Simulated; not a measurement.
# LaC2: a trial structure relaxed

Where does this trial cell of LaC2 go when cell and atoms are let free?

Program: an electronic-structure code. Level of theory: DFT PBE, scalar-relativistic, plane waves, PAW. These are calculated values, not measurements.

### Step 1. Starting point

The structure is hexagonal, space group P6/mmm (No. 191). Conventional cell: a = 4.051 Å, b = 4.051 Å, c = 8.291 Å, α = 90.00°, β = 90.00°, γ = 120.00°. La (site symmetry 6mm) is surrounded by 2 C at 1.99 to 2.16 Å. Around C (site symmetry 6/mmm) lie 2 La at 2.16 Å. C (site symmetry -6m2) has 6 C at 2.34 Å in its first shell of neighbours. Around C (site symmetry 6/mmm) lie 2 La at 1.99 Å.

Coordinates:

```cif
data_structure
_symmetry_space_group_name_H-M 'P6/mmm'
_symmetry_Int_Tables_number 191
_cell_length_a 4.0511
_cell_length_b 4.0511
_cell_length_c 8.2908
_cell_angle_alpha 90.000
_cell_angle_beta 90.000
_cell_angle_gamma 120.000
_cell_volume 117.83
loop_
_atom_site_label
_atom_site_type_symbol
_atom_site_symmetry_multiplicity
_atom_site_Wyckoff_symbol
_atom_site_fract_x
_atom_site_fract_y
_atom_site_fract_z
_atom_site_occupancy
La1 La 2 e 0.00000 0.00000 0.76039 1
C1 C 1 b 0.00000 0.00000 0.50000 1
C2 C 2 d 0.33333 0.66667 0.50000 1
C3 C 1 a 0.00000 0.00000 0.00000 1
```

The cell is invented: random cell by space group and Wyckoff sites (P6/mmm, No. 191). Its size is a rough estimate.

### Step 2. Probe: one point on a coarse mesh

File input.yaml:

```yaml
crystal:
  lattice:
    - [4.05107117, 0.0, 0.0]
    - [-2.02553559, 3.50833055, 0.0]
    - [0.0, 0.0, 8.29075485]
  atoms:
    - { symbol: La, position: [0.0, 0.0, 0.76038551] }
    - { symbol: La, position: [0.0, 0.0, 0.23961449] }
    - { symbol: C, position: [0.0, 0.0, 0.5] }
    - { symbol: C, position: [0.33333333, 0.66666667, 0.5] }
    - { symbol: C, position: [0.66666667, 0.33333333, 0.5] }
    - { symbol: C, position: [0.0, 0.0, 0.0] }
basis:
  ecutwfc: 420
kpoints:
  mp_grid: { grid: [6, 6, 2] }
hamiltonian:
  xc: pbe
scf:
  occupations: { method: gaussian, width: 0.1 }
  lower_state_search: "off"
output:
  forces: true
  stress: true
  eigenvalues: true
```

Launch:

```bash
> dft run input.yaml --threads 1 --pin off --max-ram 2560MiB --backend cpu --events-out ev --progress --plain --runs-dir out
```

The program printed, cut to the lines that bear on the results:

```text
Warning: RAYON_NUM_THREADS=1 ignored (pool sized by the plan → 1); use --threads N
[...]
Pseudopotentials: kind: paw
Pseudopotential: La, paw, valence charge 11, recommended cutoff 420 eV (normal), La.paw
Pseudopotential: C, paw, valence charge 4, recommended cutoff 420 eV (normal), C.paw
Functional definition: PBE
[...]
Crystal: 6 atoms, lattice volume = 117.832 Å³
Basis set: ecut = 420 eV, 2307 PW (Γ), exchange–correlation on 60×60×120 points (8 copies of the dense FFT grid, shifted against one another)
Bands: 25, of which v1, the nominal top of the filled ones, is band 19 counted from 1 (18 counted from 0)
Symmetry: 24 space group operations
Space group: P6/mmm (ITA 191), of the structure as read, at distance tolerance 4.9e-5 Å
[...]
SCF converged after 10 iterations
Free energy (F): -13489.155840 eV
[...]
E sigma→0 (E₀):  -13489.143254 eV
Entropy (-TS):   -0.025172 eV (-4.195 meV/atom)
Fermi energy:    8.280340 eV
[...]
--- Forces (eV/Å), atoms counted from 1 ---
  atom   1  La     0.00000000     0.00000000    -2.11523512
  atom   2  La     0.00000000    -0.00000000     2.11523512
  atom   3  C      0.00000000     0.00000000     0.00000000
  atom   4  C      0.00000000     0.00000000    -0.00000000
  atom   5  C     -0.00000000    -0.00000000     0.00000000
  atom   6  C      0.00000000    -0.00000000     0.00000000
[...]
--- Stress (GPa, compression-positive) ---
       -7.081899       0.000000       0.000000
        0.000000      -7.081899       0.000000
        0.000000       0.000000      17.080409
  P = ⅓ Tr σ = 0.9722 GPa (9.722 kbar)
--- Band table (eV; the first three rows and the last of 14) ---
[... band rows left out ...]
[...]
```

It took 7.4 s on 1 thread of Intel Xeon at 2.50GHz (Skylake/Cascade Lake), shared host; peak memory 0.39 GiB.

The probe gives pressure 1.0 GPa, largest force 2.12 eV/Å, gap on this mesh none (metal). A guess like this is first relaxed loosely on the coarse mesh.

(Continued in part 2 of 3.)
